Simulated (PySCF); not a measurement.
# CH4As (SMILES C[AsH]) at 6 levels

We compute a comparison of 6 runs (UHF/STO-3G, UB3LYP/6-31G*, U-wB97M-V/aug-cc-pVDZ, U-wB97X/aug-cc-pVDZ, UB2PLYP/aug-cc-pVDZ, USCS-MP2/aug-cc-pVDZ) of CH4As. Input form: a Python script.

The calculation is run with PySCF 2.14.0.

1 further run of the same task is left out (set aside as unsound or not needed).

## (1) The molecule

CH4As: 6 atoms, total charge 0, spin state doublet. SMILES: `C[AsH]`. One bond was lengthened or shortened from a relaxed shape.

Bond lengths: C1–As2 2.262 Å, C1–H3 1.091 Å, C1–H4 1.090 Å, C1–H5 1.091 Å, As2–H6 1.530 Å. Angles: C1–As2–H6 94.2°, As2–C1–H3 110.4°, As2–C1–H4 109.1°, As2–C1–H5 110.4°, H3–C1–H4 109.2°, H3–C1–H5 108.6°, H4–C1–H5 109.2°.

## (2) The energy at UHF/STO-3G (run 1)

Contents of calc.py:

```python
from pyscf import gto

mol = gto.Mole()
mol.atom = '''
C     -0.022265    -0.436104    -0.711763
As     0.319400     0.121300     1.453800
H     -1.078665    -0.337204    -0.966963
H      0.288635    -1.468704    -0.867263
H      0.557035     0.215796    -1.367663
H     -0.200200     1.550100     1.283800
'''
mol.basis = 'sto-3g'
mol.verbose = 3
mol.max_memory = 1860
mol.spin = 1
mol.build()

myscf = mol.UHF()
myscf.conv_tol = 1e-10
myscf.kernel()
if not myscf.converged:
    myscf = myscf.newton().run(myscf.mo_coeff, myscf.mo_occ)

energy = myscf.e_tot
print('Final energy', energy)
```

Started as:

```bash
$ OMP_NUM_THREADS=1 python calc.py
```

The log of the run:

```text
converged SCF energy = -2248.96676973351  <S^2> = 0.80349673  2S+1 = 2.0527998
Final energy -2248.9667697335085
```

Run time: 0.7 s. Hardware: 1 thread of Arm Neoverse V2, shared host; peak memory 0.12 GiB.

## (3) A single-point energy at UB3LYP/6-31G(d) (spherical functions) (run 2)

Contents of calc.py:

```python
from pyscf import gto, dft

mol = gto.M(
    atom='''
C     -0.022265    -0.436104    -0.711763
As     0.319400     0.121300     1.453800
H     -1.078665    -0.337204    -0.966963
H      0.288635    -1.468704    -0.867263
H      0.557035     0.215796    -1.367663
H     -0.200200     1.550100     1.283800
''',
    basis='6-31g*',
    max_memory=1860,
    charge=0,
    spin=1,
    verbose=3,
)

ks = dft.UKS(mol, xc='b3lyp')
ks.conv_tol = 1e-10
ks.grids.level = 5
ks.kernel()
if not ks.converged:
    ks = ks.newton().run(ks.mo_coeff, ks.mo_occ)

energy = ks.e_tot
print('Final energy', energy)
```

Started as:

```bash
$ OMP_NUM_THREADS=1 python calc.py
```

The log of the run:

```text
WARN: HOMO -0.206307643805211 >= LUMO -0.206307643805216

converged SCF energy = -2276.0928157676  <S^2> = 0.75361173  2S+1 = 2.0036085
Final energy -2276.0928157675994
```

Wall time 14 s (1 thread of Arm Neoverse V2, shared host); peak memory 0.32 GiB.

Runs 3 to 5 aren't shown in full; the table further down has their settings and results.

## (4) A single-point energy at USCS-MP2/aug-cc-pVDZ (run 6)

Contents of job.py:

```python
from pyscf import gto, scf, mp

mol = gto.M(
    atom='''
C     -0.042075    -0.824117    -1.345037
As     0.603579     0.229224     2.747284
H     -2.038381    -0.637223    -1.827295
H      0.545441    -2.775448    -1.638890
H      1.052644     0.407795    -2.584509
H     -0.378323     2.929264     2.426030
''',
    basis='aug-cc-pvdz',
    verbose=3,
    max_memory=1860,
    unit='bohr',
    spin=1,
    charge=0,
)

mf = scf.UHF(mol)
mf.conv_tol = 1e-10
mf.kernel()
if not mf.converged:
    mf = mf.newton().run(mf.mo_coeff, mf.mo_occ)

pt = mp.MP2(mf, frozen=10).run()
e_final = mf.e_tot + 1.2 * pt.e_corr_os + pt.e_corr_ss / 3
print('E = %.10f Eh' % e_final)
```

Started as:

```bash
$ OMP_NUM_THREADS=1 python job.py
```

The log of the run:

```text
converged SCF energy = -2274.33569951903  <S^2> = 0.77834215  2S+1 = 2.0281441
E(UMP2) = -2274.61105292369  E_corr = -0.275353404654674
E(SCS-UMP2) = -2274.6126996981  E_corr = -0.277000179068752
E = -2274.6126996981 Eh
```

Run time: 4.2 s. Hardware: 1 thread of Arm Neoverse V2, shared host; peak memory 0.24 GiB.

## (5) Overview of the runs

| run | level | integration grid | nlc grid | energy (Eh) | dipole moment (D) of the reference | HOMO energy (eV) | LUMO energy (eV) | wall time |
| --- | --- | --- | --- | --- | --- | --- | --- | --- |
| 1 | UHF/STO-3G | – | – | -2248.966770 | 0.70 | -7.13 | 5.49 | 0.7 s |
| 2 | UB3LYP/6-31G* (spherical functions) | 5 | – | -2276.092816 | 0.87 | -6.09 | -3.06 | 14 s |
| 3 | U-wB97M-V/aug-cc-pVDZ | 5 | 1 | -2276.151313 | 0.59 | -8.55 | -1.08 | 1.7 min |
| 4 | U-wB97X/aug-cc-pVDZ | 5 | – | -2276.335105 | 0.63 | -8.73 | -1.22 | 42 s |
| 5 | UB2PLYP/aug-cc-pVDZ | 5 | – | -2275.850395 | 0.65 | -7.50 | -1.59 | 32 s |
| 6 | USCS-MP2/aug-cc-pVDZ | – | – | -2274.612700 | 0.80 | -9.40 | 0.69 | 4.2 s |

## (6) What came out

| quantity | value |
| --- | --- |
| run 6: total energy | -2274.61270 Eh |
| run 6: dipole moment (Hartree–Fock density) | 0.80 D |
| run 6: HOMO energy (Hartree–Fock orbitals) (highest over α and β) | -9.40 eV |
| run 6: LUMO energy (Hartree–Fock orbitals) (lowest over α and β) | 0.69 eV |
| run 6: correlation energy (10 core orbitals frozen) | -277.0 mEh |
| run 6: ⟨S²⟩ of the reference determinant | 0.778 |

**Reading.** Over runs 1, 2, 3, 4, 5 the dipole moment (its size) runs from 0.59 D (U-wB97M-V/aug-cc-pVDZ) to 0.87 D (UB3LYP/6-31G*). The two ends differ in method and basis. Totals of different functionals can't be ranked against each other. In run 1 the basis is minimal, so the values are rough. All runs together took 3.2 min, the longest 1.7 min.
